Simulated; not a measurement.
# Si24H12C2 slab: levels of theory, part 2 of 2

Aim: for Si24H12C2 slab, compare levels of theory; the runs are relaxing the atoms and single point.

DFT PBE, scalar-relativistic, plane waves, PAW, and further levels as typed in the inputs.

## (3) Single point: LDA

It takes the final geometry of step 2.

Input file input.yaml:

```yaml
crystal:
  lattice:
    - [7.6805938572, 0.0, 0.0]
    - [0.0, 7.6805938572, 0.0]
    - [0.0, 0.0, 22.80875]
  atoms:
    - { symbol: Si, position: [0.1088521206, -0.0003738003, 0.6601183126] }
    - { symbol: Si, position: [0.1441308759, 0.4998120769, 0.6418740652] }
    - { symbol: Si, position: [0.4161205912, 5.53876e-05, 0.6593839987] }
    - { symbol: Si, position: [0.4313579348, 0.4999868167, 0.674458475] }
    - { symbol: Si, position: [0.0101498955, 0.2458894346, 0.6090931824] }
    - { symbol: Si, position: [0.0102607541, 0.7536928494, 0.6089103628] }
    - { symbol: Si, position: [0.4890764401, 0.2599722808, 0.6106666464] }
    - { symbol: Si, position: [0.4890361305, 0.7400361352, 0.610697663] }
    - { symbol: Si, position: [0.2547866558, 0.2490663982, 0.5439272579] }
    - { symbol: Si, position: [0.254917327, 0.7511229598, 0.5438663963] }
    - { symbol: Si, position: [0.7480900301, 0.253342259, 0.5535285857] }
    - { symbol: Si, position: [0.7479970336, 0.7466097821, 0.5535060903] }
    - { symbol: Si, position: [0.2476823815, 0.0001214726, 0.4847329174] }
    - { symbol: Si, position: [0.2514749442, 0.5000638189, 0.48565084] }
    - { symbol: Si, position: [0.7481080368, -3.9749e-06, 0.4926893343] }
    - { symbol: Si, position: [0.7522627226, 0.4999769866, 0.4908119578] }
    - { symbol: Si, position: [-0.0065815914, 3.2991e-06, 0.4284670473] }
    - { symbol: Si, position: [-0.0015926468, 0.4999991231, 0.4281663966] }
    - { symbol: Si, position: [0.5028986154, 2.33205e-05, 0.4284730809] }
    - { symbol: Si, position: [0.5044632338, 0.4999667546, 0.4282613703] }
    - { symbol: Si, position: [0.0, 0.25, 0.3691565737] }
    - { symbol: Si, position: [0.0, 0.75, 0.3691565737] }
    - { symbol: Si, position: [0.5, 0.25, 0.3691565737] }
    - { symbol: Si, position: [0.5, 0.75, 0.3691565737] }
    - { symbol: H, position: [-0.1510299882, 0.25, 0.3288211761] }
    - { symbol: H, position: [0.1510299882, 0.25, 0.3288211761] }
    - { symbol: H, position: [-0.1510299882, 0.75, 0.3288211761] }
    - { symbol: H, position: [0.1510299882, 0.75, 0.3288211761] }
    - { symbol: H, position: [0.3489700118, 0.25, 0.3288211761] }
    - { symbol: H, position: [0.6510299882, 0.25, 0.3288211761] }
    - { symbol: H, position: [0.3489700118, 0.75, 0.3288211761] }
    - { symbol: H, position: [0.6510299882, 0.75, 0.3288211761] }
    - { symbol: C, position: [0.1592032073, -0.0017817831, 0.7436484298] }
    - { symbol: C, position: [0.3622055624, 0.0011183367, 0.7430571656] }
    - { symbol: H, position: [0.1031748087, 0.1116551246, 0.7660719369] }
    - { symbol: H, position: [0.1070266304, -0.119306923, 0.7647145392] }
    - { symbol: H, position: [0.4146679834, 0.1187075635, 0.7640233311] }
    - { symbol: H, position: [0.4184755168, -0.1126915104, 0.765215301] }
scf:
  occupations: { method: gaussian, width: 0.05 }
output:
  forces: true
hamiltonian:
  xc: lda
kpoints:
  mp_grid: { grid: [3, 3, 1] }
efield:
  axis: 3
  dipole_correction: true
```

On the command line:

```
dft run input.yaml --threads 8 --pin off --max-ram 12288MiB --backend cpu --events-out ev --progress --plain --runs-dir out
```

Log, shortened:

```text
Warning: RAYON_NUM_THREADS=8 ignored (pool sized by the plan → 8); use --threads N
[...]
Pseudopotentials: kind: paw
Pseudopotential: Si, paw, valence charge 4, recommended cutoff 420 eV (normal), Si.paw
Pseudopotential: H, paw, valence charge 1, recommended cutoff 420 eV (normal), H.paw
Pseudopotential: C, paw, valence charge 4, recommended cutoff 420 eV (normal), C.paw
Functional definition: SPW92
[...]
Crystal: 38 atoms, lattice volume = 1345.523 Å³
Basis set: ecut = 420 eV, 26273 PW (Γ)
Bands: 96, of which v1, the nominal top of the filled ones, is band 58 counted from 1 (57 counted from 0)
Symmetry: 1 space group operations
Space group: P1 (ITA 1), of the structure as read, at distance tolerance 1.1e-4 Å
k-points: 5 of 9 (time reversal used)
[...]
SCF converged after 10 iterations
Free energy (F): -15274.870240 eV
[...]
E sigma→0 (E₀):  -15274.870240 eV
Fermi energy:    -0.517078 eV
Dipole field:    D = 0.015990 V/Å  (p = 0.118898 e·Å, saw-weighted, corrected)
Work function:   Φ+ = 4.4216 eV   Φ− = 4.7864 eV
Levels:          The Fermi level and band energies are counted from a zero that moves with the ramp; work functions are not
[...]
--- Forces (eV/Å), atoms counted from 1 ---
  atom   1  Si     0.12678190    -0.00057186     0.09322808
  atom   2  Si     0.05919435     0.00248654    -0.13949020
  atom   3  Si    -0.13812578    -0.00011125     0.09613646
  atom   4  Si    -0.12997444    -0.00097499    -0.29498690
  atom   5  Si     0.10723273     0.00144120    -0.06697662
  atom   6  Si     0.10518175    -0.00073536    -0.06130830
  atom   7  Si    -0.07072513    -0.01627944    -0.04187246
  atom   8  Si    -0.07047963     0.01644682    -0.04135368
[...]
--- Band table (eV; the first three rows and the last of 5) ---
[...]
```

Run time: 8.4 s. Hardware: 8 threads of Intel Xeon 6975P-C (Granite Rapids), shared host; peak memory 2.9 GiB.

## (4) Single point: PBE+D3(BJ)

It takes the final geometry of step 2.

Edit input.yaml of step 3 so:

```diff
@@ -49,3 +49,4 @@
 hamiltonian:
-  xc: lda
+  xc: pbe
+  dispersion: d3bj
 kpoints:
```

On the command line:

```
dft run input.yaml --threads 8 --pin off --max-ram 12288MiB --backend cpu --events-out ev --progress --plain --runs-dir out
```

Log, shortened:

```text
[...]
SCF converged after 9 iterations
Free energy (F): -15953.552954 eV
[...]
E sigma→0 (E₀):  -15953.552954 eV
Fermi energy:    -0.343587 eV
Dipole field:    D = 0.016163 V/Å  (p = 0.120186 e·Å, saw-weighted, corrected)
Work function:   Φ+ = 4.2655 eV   Φ− = 4.6342 eV
Levels:          The Fermi level and band energies are counted from a zero that moves with the ramp; work functions are not
[...]
--- Forces (eV/Å), atoms counted from 1 ---
  atom   1  Si     0.01303730     0.00104546    -0.06560930
  atom   2  Si    -0.14669958     0.00338561     0.15298244
  atom   3  Si    -0.00724243    -0.00123020    -0.06934905
  atom   4  Si     0.03957388    -0.00021808    -0.05524395
  atom   5  Si    -0.01289865    -0.05239965    -0.06365600
  atom   6  Si    -0.01496998     0.05299724    -0.05893696
  atom   7  Si     0.02434922    -0.04446014    -0.07120175
  atom   8  Si     0.02437630     0.04475805    -0.07032023
[...]
--- Band table (eV; the first three rows and the last of 5) ---
[...]
```

Run time: 9.4 s. Hardware: 8 threads of Intel Xeon 6975P-C (Granite Rapids), shared host; peak memory 3 GiB.

## (5) Single point: RPBE

It takes the final geometry of step 2.

Edit input.yaml of step 4 so:

```diff
@@ -49,4 +49,3 @@
 hamiltonian:
-  xc: pbe
-  dispersion: d3bj
+  xc: rpbe
 kpoints:
```

On the command line:

```
dft run input.yaml --threads 8 --pin off --max-ram 12288MiB --backend cpu --events-out ev --progress --plain --runs-dir out
```

Log, shortened:

```text
Warning: RAYON_NUM_THREADS=8 ignored (pool sized by the plan → 8); use --threads N
[...]
[... 4 set-up lines as earlier in the session ...]
Functional definition: RPBE
[...]
Crystal: 38 atoms, lattice volume = 1345.523 Å³
Basis set: ecut = 420 eV, 26273 PW (Γ), exchange–correlation on 108×108×320 points (8 copies of the dense FFT grid, shifted against one another)
Bands: 96, of which v1, the nominal top of the filled ones, is band 58 counted from 1 (57 counted from 0)
[... 2 set-up lines as earlier in the session ...]
k-points: 5 of 9 (time reversal used)
[...]
SCF converged after 10 iterations
Free energy (F): -16025.690321 eV
[...]
E sigma→0 (E₀):  -16025.690321 eV
Fermi energy:    -0.263978 eV
Dipole field:    D = 0.015695 V/Å  (p = 0.116703 e·Å, saw-weighted, corrected)
Work function:   Φ+ = 4.2058 eV   Φ− = 4.5638 eV
Levels:          The Fermi level and band energies are counted from a zero that moves with the ramp; work functions are not
[...]
--- Forces (eV/Å), atoms counted from 1 ---
  atom   1  Si    -0.04693465     0.00159059    -0.03926062
  atom   2  Si    -0.02064834     0.00236313     0.04669027
  atom   3  Si     0.04905542    -0.00152947    -0.03812273
  atom   4  Si     0.05454582     0.00002945     0.12461826
  atom   5  Si    -0.03935661     0.00166953     0.02848585
  atom   6  Si    -0.04133105    -0.00134408     0.03314530
  atom   7  Si     0.02226670     0.00607471     0.01906234
  atom   8  Si     0.02246704    -0.00552484     0.01993736
[...]
--- Band table (eV; the first three rows and the last of 5) ---
[...]
```

Wall time 10 s (8 threads of Intel Xeon 6975P-C (Granite Rapids), shared host); peak memory 3 GiB.

## (6) Single point: r2SCAN

It takes the final geometry of step 2.

Edit input.yaml of step 5 so:

```diff
@@ -49,3 +49,3 @@
 hamiltonian:
-  xc: rpbe
+  xc: r2scan
 kpoints:
```

On the command line:

```
dft run input.yaml --threads 8 --pin off --max-ram 12288MiB --backend cpu --events-out ev --progress --plain --runs-dir out
```

Log, shortened:

```text
[...]
SCF converged after 10 iterations
Free energy (F): -16026.863348 eV
[...]
E sigma→0 (E₀):  -16026.863348 eV
Fermi energy:    -0.400370 eV
Dipole field:    D = 0.015282 V/Å  (p = 0.113635 e·Å, saw-weighted, corrected)
Work function:   Φ+ = 4.3504 eV   Φ− = 4.6989 eV
Levels:          The Fermi level and band energies are counted from a zero that moves with the ramp; work functions are not
[...]
--- Forces (eV/Å), atoms counted from 1 ---
  atom   1  Si     0.06612094     0.00059338     0.07430284
  atom   2  Si    -0.01875922     0.00210391     0.05531887
  atom   3  Si    -0.08871751    -0.00079230     0.07259064
  atom   4  Si    -0.10990903     0.00034465    -0.18653112
  atom   5  Si     0.08111055     0.02865549    -0.01743003
  atom   6  Si     0.07923261    -0.02722675    -0.01179862
  atom   7  Si    -0.02737561    -0.04684936    -0.01022108
  atom   8  Si    -0.02689593     0.04718406    -0.00974713
[...]
--- Band table (eV; the first three rows and the last of 5) ---
[...]
```

Wall time 22 s (8 threads of Intel Xeon 6975P-C (Granite Rapids), shared host); peak memory 5.6 GiB.

## (7) Single point: r2SCAN+rVV10

It takes the final geometry of step 2.

Edit input.yaml of step 6 so:

```diff
@@ -50,2 +50,3 @@
   xc: r2scan
+  dispersion: rvv10
 kpoints:
```

On the command line:

```
dft run input.yaml --threads 8 --pin off --max-ram 12288MiB --backend cpu --events-out ev --progress --plain --runs-dir out
```

Log, shortened:

```text
Warning: RAYON_NUM_THREADS=8 ignored (pool sized by the plan → 8); use --threads N
[...]
[... 1 set-up line as earlier in the session ...]
Pseudopotential: Si, paw, valence charge 4, recommended cutoff 500 eV (meta_gga), Si.paw
Pseudopotential: H, paw, valence charge 1, recommended cutoff 500 eV (meta_gga), H.paw
Pseudopotential: C, paw, valence charge 4, recommended cutoff 500 eV (meta_gga), C.paw
Functional definition: r2SCAN+rVV10
[...]
Crystal: 38 atoms, lattice volume = 1345.523 Å³
Basis set: ecut = 500 eV, 34111 PW (Γ), exchange–correlation on 256×256×768 points (64 copies of the dense FFT grid, shifted against one another)
Bands: 96, of which v1, the nominal top of the filled ones, is band 58 counted from 1 (57 counted from 0)
[... 2 set-up lines as earlier in the session ...]
k-points: 5 of 9 (time reversal used)
[...]
SCF converged after 10 iterations
Free energy (F): -16014.004013 eV
[...]
E sigma→0 (E₀):  -16014.004013 eV
Fermi energy:    -0.412291 eV
Dipole field:    D = 0.015053 V/Å  (p = 0.111934 e·Å, saw-weighted, corrected)
Work function:   Φ+ = 4.3695 eV   Φ− = 4.7129 eV
Levels:          The Fermi level and band energies are counted from a zero that moves with the ramp; work functions are not
[...]
--- Forces (eV/Å), atoms counted from 1 ---
  atom   1  Si     0.05320319     0.00066466     0.06610517
  atom   2  Si    -0.02256048     0.00215107     0.05282988
  atom   3  Si    -0.07062590    -0.00087488     0.06270759
  atom   4  Si    -0.10014968     0.00041893    -0.18535676
  atom   5  Si     0.06662813     0.02432585    -0.02340543
  atom   6  Si     0.06476128    -0.02305855    -0.01784465
  atom   7  Si    -0.01971617    -0.04583364    -0.02060612
  atom   8  Si    -0.01927721     0.04617359    -0.02012584
[...]
--- Band table (eV; the first three rows and the last of 5) ---
[...]
```

Wall time 57 s (8 threads of Intel Xeon 6975P-C (Granite Rapids), shared host); peak memory 6.3 GiB.

## (8) Single point: HSE06

It takes the final geometry of step 2.

Edit input.yaml of step 7 so:

```diff
@@ -49,4 +49,3 @@
 hamiltonian:
-  xc: r2scan
-  dispersion: rvv10
+  xc: hse06
 kpoints:
```

On the command line:

```
dft run input.yaml --threads 8 --pin off --max-ram 12288MiB --backend cpu --events-out ev --progress --plain --runs-dir out
```

Log, shortened:

```text
Warning: RAYON_NUM_THREADS=8 ignored (pool sized by the plan → 8); use --threads N
[...]
[... 4 set-up lines as earlier in the session ...]
Functional definition: HSE06
[...]
Crystal: 38 atoms, lattice volume = 1345.523 Å³
Basis set: ecut = 420 eV, 26273 PW (Γ), exchange–correlation on 108×108×320 points (8 copies of the dense FFT grid, shifted against one another)
Bands: 96, of which v1, the nominal top of the filled ones, is band 58 counted from 1 (57 counted from 0)
[... 2 set-up lines as earlier in the session ...]
k-points: 5 of 9 (time reversal used)
[...]
Frozen-core exchange: fock
[...]
E sigma→0 (E₀):  -15958.749720 eV
Fermi energy:    -0.449085 eV
Dipole field:    D = 0.014635 V/Å  (p = 0.108825 e·Å, saw-weighted, corrected)
Work function:   Φ+ = 4.4049 eV   Φ− = 4.7388 eV
Levels:          The Fermi level and band energies are counted from a zero that moves with the ramp; work functions are not
[...]
--- Forces (eV/Å), atoms counted from 1 ---
  atom   1  Si     0.15645912     0.00010873     0.12036687
  atom   2  Si     0.01634359     0.00211976    -0.02065534
  atom   3  Si    -0.16737707    -0.00060448     0.10677634
  atom   4  Si    -0.10198505    -0.00036950    -0.14475919
  atom   5  Si     0.09066528     0.01907554    -0.04679706
  atom   6  Si     0.08862178    -0.01696985    -0.04105193
  atom   7  Si    -0.06080593    -0.02714284    -0.03428618
  atom   8  Si    -0.06025846     0.02750526    -0.03375814
[...]
--- Band table (eV; the first three rows and the last of 5) ---
[...]
  guard bands above this table: 37 of the run's 96 bands. The solve was not asked for them (output.publish_guard_bands: true or output.eigenvalues: true publishes all)
```

It took 3 min on 8 threads of Intel Xeon 6975P-C (Granite Rapids), shared host; peak memory 5 GiB.

## (9) Summary of results

What follows sums up all 2 parts.

```
step         level  energy (eV)  gap on the mesh (eV)   time
   2           PBE   -15947.071                  0.78   40 s
   3           LDA   -15274.870                  0.73  8.4 s
   4    PBE+D3(BJ)   -15953.553                  0.78  9.4 s
   5          RPBE   -16025.690                  0.80   10 s
   6        r2SCAN   -16026.863                  0.92   22 s
   7  r2SCAN+rVV10   -16014.004                  0.91   57 s
   8         HSE06   -15958.750                  1.28  3 min
```

Totals of different systems or levels have different zeros; only balanced differences at one level mean anything.

In words: The gap on the mesh runs from 0.73 eV with LDA to 1.28 eV with HSE06. The log warns that the dispersion term switches its coefficients with the atoms' coordination near these geometries, so kinks or extra dips may come from it and not from the bonding.
